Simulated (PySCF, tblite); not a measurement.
# C2H6Cl3FGe2: geometry, infrared bands and NMR shifts

Aim: predict the infrared bands and NMR shifts of C2H6Cl3FGe2 (`[F][GeH2][C](Cl)(Cl)[CH2][GeH2][Cl]`).

Computed with tblite 0.8.0 and PySCF 2.14.0, with density-fitted response routines of our own, on a single molecule in the gas phase. Atoms count from 0, in the outputs and in this text.

## 1. Starting geometry

14 atoms, charge 0, multiplicity 1; geometry from: force field or distance geometry start.

Bonds of the start (Å): F0–Ge1 1.77, Ge1–C2 1.96, C2–Cl3 1.77, C2–Cl4 1.78, C2–C5 1.52, C5–Ge6 1.96, Ge6–Cl7 2.17, Ge1–H8 1.54, Ge1–H9 1.54, C5–H10 1.11, C5–H11 1.11, Ge6–H12 1.54, Ge6–H13 1.55.

## 2. Geometry optimisation with GFN2-xTB

What the job is given:

```
{"job": {"kind": "relax", "xc": "GFN2-xTB", "basis": "xTB"}, "charge": 0, "multiplicity": 1}
F     -2.125900     0.470300     2.280000
Ge    -2.143300     0.842100     0.553300
C     -0.729600    -0.191600    -0.323900
Cl    -1.088400    -1.913900    -0.092300
Cl    -0.810600     0.185300    -2.063300
C      0.620100     0.192500     0.264900
Ge     2.125600    -0.766400    -0.549700
Cl     3.975100    -0.126500     0.395100
H     -3.510200     0.458800    -0.040500
H     -1.881400     2.349900     0.359500
H      0.628800    -0.024400     1.355500
H      0.798500     1.278000     0.131700
H      2.186600    -0.458500    -2.053000
H      1.954200    -2.295900    -0.339200
```

Command:

```
OMP_NUM_THREADS=1 python probes_run.py task.json out
```

This one command runs all jobs of the session in turn.

The program printed:

```text
step      E/eV     max force
  0    -807.10742    1.270
  1    -807.17465    0.789
  2    -807.25097    0.514
  3    -807.26717    0.385
  4    -807.29045    0.352
  5    -807.29922    0.420
  6    -807.31687    0.352
  7    -807.32451    0.321
  8    -807.33056    0.170
  9    -807.33339    0.123
 10    -807.33529    0.113
 11    -807.33691    0.124
 12    -807.33893    0.127
 13    -807.34123    0.164
 14    -807.34327    0.132
 15    -807.34453    0.076
 16    -807.34529    0.069
 17    -807.34594    0.059
 18    -807.34658    0.067
 19    -807.34714    0.060
 20    -807.34760    0.056
 21    -807.34805    0.063
 22    -807.34861    0.069
 23    -807.34936    0.102
 24    -807.35017    0.099
 25    -807.35080    0.070
 26    -807.35119    0.053
 27    -807.35150    0.049
 28    -807.35186    0.075
 29    -807.35224    0.073
 30    -807.35257    0.044
 31    -807.35283    0.042
 32    -807.35307    0.044
 33    -807.35338    0.066
 34    -807.35372    0.064
 35    -807.35402    0.038
 36    -807.35427    0.038
 37    -807.35453    0.044
 38    -807.35485    0.060
 39    -807.35521    0.061
 40    -807.35556    0.045
 41    -807.35587    0.044
 42    -807.35621    0.068
 43    -807.35663    0.074
 44    -807.35708    0.053
 45    -807.35743    0.048
 46    -807.35771    0.040
 47    -807.35803    0.071
 48    -807.35845    0.081
 49    -807.35884    0.058
 50    -807.35907    0.031
 51    -807.35918    0.022
 52    -807.35926    0.027
 53    -807.35937    0.035
 54    -807.35950    0.033
 55    -807.35960    0.021
 56    -807.35966    0.017
 57    -807.35972    0.021
 58    -807.35980    0.030
 59    -807.35993    0.042
 60    -807.36009    0.042
 61    -807.36022    0.028
 62    -807.36032    0.025
 63    -807.36043    0.028
 64    -807.36062    0.053
 65    -807.36096    0.081
 66    -807.36144    0.088
 67    -807.36189    0.066
 68    -807.36218    0.036
 69    -807.36233    0.033
 70    -807.36251    0.052
 71    -807.36283    0.070
 72    -807.36329    0.072
 73    -807.36364    0.045
 74    -807.36395    0.040
 75    -807.36409    0.036
 76    -807.36431    0.030
 77    -807.36449    0.040
 78    -807.36481    0.045
 79    -807.36505    0.042
 80    -807.36529    0.040
 81    -807.36561    0.041
 82    -807.36613    0.064
 83    -807.36671    0.066
 84    -807.36707    0.036
 85    -807.36721    0.028
 86    -807.36729    0.029
 87    -807.36738    0.031
 88    -807.36778    0.033
 89    -807.36807    0.040
 90    -807.36839    0.034
 91    -807.36860    0.035
 92    -807.36882    0.043
 93    -807.36920    0.053
 94    -807.36995    0.077
 95    -807.37117    0.108
 96    -807.37251    0.101
 97    -807.37353    0.068
 98    -807.37398    0.068
 99    -807.37451    0.066
100    -807.37507    0.065
101    -807.37797    0.086
102    -807.37959    0.105
103    -807.38189    0.117
104    -807.38346    0.097
105    -807.38447    0.114
106    -807.38485    0.099
107    -807.38579    0.094
108    -807.38683    0.067
109    -807.38772    0.050
110    -807.38847    0.038
111    -807.38886    0.036
112    -807.38905    0.035
113    -807.38916    0.018
114    -807.38922    0.013
115    -807.38926    0.013
116    -807.38929    0.013
117    -807.38936    0.018
118    -807.38946    0.018
119    -807.38957    0.022
120    -807.38968    0.024
121    -807.38976    0.020
122    -807.38981    0.018
123    -807.38986    0.016
124    -807.38991    0.024
125    -807.38998    0.029
126    -807.39007    0.028
127    -807.39016    0.028
128    -807.39026    0.028
129    -807.39038    0.040
130    -807.39057    0.051
131    -807.39079    0.049
132    -807.39097    0.029
133    -807.39107    0.023
134    -807.39115    0.029
135    -807.39127    0.046
136    -807.39155    0.065
137    -807.39205    0.076
138    -807.39251    0.060
139    -807.39276    0.039
140    -807.39284    0.027
141    -807.39292    0.027
142    -807.39298    0.019
143    -807.39306    0.009
```

Relaxation path: (not every step is listed)

```tsv
step	energy from step 0 (eV)	largest force (eV/Å)
0	0.0000	1.2701
1	-0.0672	0.7888
2	-0.1436	0.5144
3	-0.1597	0.3848
4	-0.1830	0.3517
5	-0.1918	0.4199
6	-0.2094	0.3524
7	-0.2171	0.3207
8	-0.2231	0.1700
21	-0.2406	0.0627
34	-0.2463	0.0638
47	-0.2506	0.0707
60	-0.2527	0.0416
73	-0.2562	0.0450
86	-0.2599	0.0293
99	-0.2671	0.0665
112	-0.2816	0.0354
125	-0.2826	0.0286
138	-0.2851	0.0601
139	-0.2853	0.0392
140	-0.2854	0.0268
141	-0.2855	0.0271
142	-0.2856	0.0191
143	-0.2856	0.0088
```

Close pairs (by a distance rule), those that changed most:

```tsv
bond	before (Å)	after (Å)	change (Å)
Ge6–Cl7	2.173	2.107	-0.066
Ge1–C2	1.959	2.003	+0.044
Ge6–H13	1.553	1.510	-0.043
Ge1–H8	1.539	1.498	-0.040
Ge1–H9	1.543	1.505	-0.038
C5–Ge6	1.962	1.999	+0.037
Ge6–H12	1.536	1.505	-0.031
C2–C5	1.522	1.499	-0.023
```

The final coordinates are the input of the step that follows.

## 3. Infrared spectrum with GFN2-xTB

What the job is given:

```
{"job": {"kind": "ir", "xc": "GFN2-xTB", "basis": "xTB"}, "charge": 0, "multiplicity": 1}
F     -2.119525     0.408033     2.127402
Ge    -2.256257     0.880425     0.451147
C     -0.621885     0.059626    -0.364619
Cl    -1.002156    -1.663471    -0.541902
Cl    -0.427718     0.754439    -1.990380
C      0.673354     0.186794     0.379432
Ge     2.071852    -0.950366    -0.485483
Cl     3.887479     0.106946    -0.330521
H     -3.522268     0.219997    -0.002768
H     -2.260799     2.382934     0.529019
H      0.521583    -0.138011     1.412289
H      0.979126     1.235243     0.403347
H      1.836830    -1.218185    -1.947663
H      2.239705    -2.264875     0.238971
```

The program printed:

```text
mode    cm-1     km/mol
  1      22.2      1.42
  2      34.4      4.18
  3      57.8      1.58
  4      63.7      1.69
  5     106.9      2.77
  6     117.8      3.48
  7     135.4      6.23
  8     165.7      1.93
  9     207.8     16.83
 10     269.2      2.17
 11     301.2      2.22
 12     372.3     56.00
 13     428.7     18.88
 14     440.9     45.13
 15     481.8    135.08
 16     516.6     40.75
 17     550.5      8.23
 18     581.1     96.47
 19     609.1     37.38
 20     629.7     24.02
 21     639.2    116.75
 22     683.9    323.97
 23     732.5    113.13
 24     782.4    154.43
 25     800.1    113.54
 26     820.1     89.48
 27    1071.5      0.97
 28    1121.5      1.86
 29    1209.3     37.91
 30    1432.6      8.09
 31    1903.6    114.72
 32    1927.0    168.54
 33    1966.3    354.67
 34    2011.0    363.03
 35    2942.5     11.80
 36    2954.0     13.78
```

Which atoms move in the most intense modes:

```tsv
cm⁻¹	km/mol	atoms
482	135.1	F0 77 %, Ge1 21 %
639	116.8	H9 39 %, H8 25 %, C2 21 %
684	324.0	H12 63 %, H13 26 %
782	154.4	C2 59 %, H11 11 %
1904	114.7	H13 74 %, H12 25 %
1927	168.5	H9 76 %, H8 23 %
1966	354.7	H12 74 %, H13 25 %
2011	363.0	H8 75 %, H9 23 %
```

## 4. Shielding tensors: PBE0/pcSseg-1

Same as in step 3 but for these lines:

```diff
@@ -1,2 +1,2 @@
-{"job": {"kind": "ir", "xc": "GFN2-xTB", "basis": "xTB"}, "charge": 0, "multiplicity": 1}
+{"job": {"kind": "nmr", "xc": "PBE0", "basis": "pcSseg-1"}, "charge": 0, "multiplicity": 1}
 F     -2.119525     0.408033     2.127402
```

Level: GIAO PBE0/pcSseg-1 NMR shielding, non-relativistic, gas phase.

The program printed:

```text
coarse grid: 64272 points
cycle   1  E = -5712.4645887564  dE = -4.991e-01  |g| = 1.409e+00  |ddm| = 3.802e+00
cycle   2  E = -5712.1894090586  dE =  2.752e-01  |g| = 1.872e+00  |ddm| = 1.998e+00
cycle   3  E = -5712.6370870431  dE = -4.477e-01  |g| = 3.412e-01  |ddm| = 1.429e+00
cycle   4  E = -5712.6552525597  dE = -1.817e-02  |g| = 9.494e-02  |ddm| = 2.796e-01
cycle   5  E = -5712.6563711172  dE = -1.119e-03  |g| = 2.247e-02  |ddm| = 7.906e-02
cycle   6  E = -5712.6564731712  dE = -1.021e-04  |g| = 7.155e-03  |ddm| = 2.637e-02
cycle   7  E = -5712.6564841637  dE = -1.099e-05  |g| = 1.804e-03  |ddm| = 8.013e-03
cycle   8  E = -5712.6564847882  dE = -6.245e-07  |g| = 3.448e-04  |ddm| = 1.769e-03
final grid: 127568 points
cycle   9  E = -5712.6564352093  dE = -3.891e-08  |g| = 4.715e-04  |ddm| = 1.556e-03
cycle  10  E = -5712.6564351742  dE =  3.515e-08  |g| = 6.541e-04  |ddm| = 8.177e-04
cycle  11  E = -5712.6564352389  dE = -6.472e-08  |g| = 8.401e-05  |ddm| = 5.144e-04
cycle  12  E = -5712.6564352403  dE = -1.418e-09  |g| = 8.737e-06  |ddm| = 7.825e-05
cycle  13  E = -5712.6564352403  dE = -8.185e-12  |g| = 3.859e-06  |ddm| = 1.190e-05
converged SCF energy = -5712.6564352403

GIAO shielding tensors (ppm)
atom      isotropic    diamagn.    paramagn.     s11        s22        s33       span
  0 F      409.168     475.904     -66.735    362.316    394.438    470.751    108.435
  1 Ge    1327.761    2752.599   -1424.838   1232.681   1355.653   1394.948    162.267
  2 C       97.535     249.001    -151.466     74.014    107.788    110.804     36.789
  3 Cl     622.707    1148.234    -525.527    387.655    521.735    958.730    571.075
  4 Cl     652.644    1147.539    -494.895    347.912    635.325    974.695    626.783
  5 C      142.221     248.225    -106.004    117.845    136.748    172.070     54.225
  6 Ge    1384.158    2753.264   -1369.106   1289.196   1346.614   1516.663    227.467
  7 Cl    1032.536    1147.116    -114.580    998.162   1012.563   1086.884     88.722
  8 H       26.237      27.350      -1.113     19.885     21.500     37.326     17.442
  9 H       26.167      27.007      -0.840     19.655     21.262     37.583     17.928
 10 H       28.419      29.934      -1.515     22.400     30.134     32.724     10.324
 11 H       29.629      30.060      -0.432     23.976     29.945     34.966     10.990
 12 H       25.566      27.527      -1.961     17.872     23.743     35.084     17.212
 13 H       26.159      27.266      -1.107     18.015     22.891     37.570     19.555
```

Run time: 1.9 min. Hardware: 1 thread of Arm Neoverse N1, shared host; peak memory 1.1 GiB.

Shifts follow as δ = σ(reference) − σ, with reference shieldings (ppm) from runs at the same level and on the same kind of geometry: ¹H TMS 31.72, ¹³C TMS 186.9, ¹⁹F CFCl3 170.9, ⁷³Ge GeMe4 1331, ³⁵Cl HCl 950. The references are single molecules in the gas phase, so shifts against H2O, NH3, PH3, H3PO4 or CFCl3 are not on the usual liquid scales and can be off by tens of ppm. Atoms listed in one row are averaged.

```tsv
atoms	environment	σ (ppm)	δ (ppm)
C2	fully substituted sp3 carbon bonded to 2 Cl and Ge	97.5	89.4
C5	sp3 CH2 bonded to Ge	142.2	44.7
H12, H13	hydrogen on a germanium bonded to C, Cl	25.86	5.85
H8, H9	hydrogen on a germanium bonded to C, F	26.20	5.52
H10, H11	hydrogen on an sp3 CH2 bonded to Ge	29.02	2.69
F0	fluorine bonded to Ge	409.2	-238.2
Ge1	germanium bonded to C, F, 2 H	1328	3
Ge6	germanium bonded to C, Cl, 2 H	1384	-53
Cl3, Cl4	chlorine bonded to C	638	312
Cl7	chlorine bonded to Ge	1033	-83
```

Charges from the same density, by scheme (e):

```tsv
atoms	Mulliken	IAO	Hirshfeld	ESP fit
F0	-0.50	-0.54	-0.25	-0.31
Ge1	0.93	0.96	0.43	0.55
C2	-0.72	-0.19	-0.01	-0.51
Cl3, Cl4	0.01	-0.05	-0.01	0.05
C5	-0.31	-0.51	-0.17	-0.23
Ge6	0.48	0.68	0.33	0.22
Cl7	-0.34	-0.32	-0.17	-0.20
```

Mayer bond orders: F0–Ge1 0.79, Ge1–C2 0.67, C2–Cl3 1.01, C2–Cl4 1.01, C2–C5 0.93, C5–Ge6 0.88, Ge6–Cl7 0.95.

## 5. Outcome

| quantity | value |
| --- | --- |
| strongest single infrared mode (GFN2-xTB) | 2011 cm⁻¹, 363 km/mol |
| zero-point energy (GFN2-xTB) | 41.6 kcal/mol |
| ¹³C shifts against TMS (PBE0/pcSseg-1) | 89.4, 44.7 ppm |
| ¹H shifts against TMS (PBE0/pcSseg-1, means over atoms taken as alike) | 5.85, 5.52, 2.69 ppm |
| ¹⁹F shifts against CFCl3 (PBE0/pcSseg-1) | -238.2 ppm |
| ⁷³Ge shifts against GeMe4 (PBE0/pcSseg-1) | 3, -53 ppm |
| ³⁵Cl shifts against HCl (PBE0/pcSseg-1, means over atoms taken as alike) | 312, -83 ppm |

In words: Relaxing lowered the energy by 0.286 eV in 143 steps; the close pair that moved most is Ge6–Cl7, from 2.173 to 2.107 Å. No mode is imaginary among the 36: a minimum at this level. The strongest single mode, at 2011 cm⁻¹, moves mainly H8. Unscaled tight-binding wavenumbers are off by several per cent, some by more. Its intensities can rank the bands wrongly. C2 stands next to heavy halogen, whose spin-orbit shielding this run leaves out, so the computed shift lies too far downfield, most of all for carbon beside Br or I. At PBE0/pcSseg-1: Shielding is most anisotropic at Cl3, Cl4 (span 599 ppm, paramagnetic term -510 ppm). Spin-orbit coupling is left out, which matters for shieldings and couplings at and beside the heavy atoms.
